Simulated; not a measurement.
# CuH4O2F2: the cost of one run

Computed with an electronic-structure code (DFT PBE+U, scalar-relativistic, plane waves, PAW, unless a step's input says otherwise).

### Step 1. The system as given

It takes space group C2/m (No. 12, monoclinic). The conventional cell has a = 6.817 Å, b = 7.338 Å, c = 3.377 Å, α = 90.00°, β = 110.86°, γ = 90.00°. Cu (site symmetry 2/m) is surrounded by 2 O at 1.91 Å and 2 F at 1.96 Å. Around H (site symmetry 1) lie 1 O at 1.00 Å. O (site symmetry 2) is surrounded by 2 H at 1.00 Å. F (site symmetry m) is surrounded by 2 H at 1.62 Å and 1 Cu at 1.96 Å.

Coordinates:

```
CELL_PARAMETERS angstrom
3.40832 -3.66884 0.00000
3.40832 3.66884 0.00000
-1.20281 0.00000 3.15603
ATOMIC_POSITIONS crystal
Cu 0.00000 0.00000 0.00000
H 0.22893 0.55142 0.79725
H 0.55142 0.22893 0.79725
H 0.77107 0.44858 0.20275
H 0.44858 0.77107 0.20275
O 0.26043 0.73957 0.00000
O 0.73957 0.26043 0.00000
F 0.76670 0.76670 0.45514
F 0.23330 0.23330 0.54486
```

The structure comes from the Materials Project (structure only).

### Step 2. Ground state at the listed geometry

Contents of input.yaml:

```yaml
crystal:
  lattice:
    - [3.408317, -3.668836, 0.0]
    - [3.408317, 3.668836, 0.0]
    - [-1.202813, 0.0, 3.156029]
  atoms:
    - { symbol: Cu, position: [0.0, 0.0, 0.0], spin: 1.0 }
    - { symbol: H, position: [0.228931, 0.551416, 0.79725] }
    - { symbol: H, position: [0.551416, 0.228931, 0.79725] }
    - { symbol: H, position: [0.771069, 0.448584, 0.20275] }
    - { symbol: H, position: [0.448584, 0.771069, 0.20275] }
    - { symbol: O, position: [0.260431, 0.739569, 0.0] }
    - { symbol: O, position: [0.739569, 0.260431, 0.0] }
    - { symbol: F, position: [0.766702, 0.766702, 0.455139] }
    - { symbol: F, position: [0.233298, 0.233298, 0.544861] }
magnetization:
  spin_polarized: true
basis:
  ecutwfc: 420
  fft_grid_basis: typed
kpoints:
  mp_grid: { grid: [6, 6, 8] }
hamiltonian:
  xc: pbe
  hubbard: { sites: [{ species: Cu, l: d, u_eff: 4.0 }] }
  pseudopotentials: { kind: paw }
scf:
  occupations: { method: gaussian, width: 0.05 }
output:
  forces: true
  stress: true
  eigenvalues: true
  bader: true
  write_density: true
  volumetric_format: npy
  populations: true
  elf: true
```

The run is started by

```bash
> dft run input.yaml --threads 2 --pin off --max-ram 4096MiB --backend cpu --events-out ev --progress --plain --runs-dir out
```

**Question.** How long does this run take on 2 threads of Arm Neoverse N1, shared host, and how much memory does it need?

About 2 min, with a peak of 0.72 GiB.
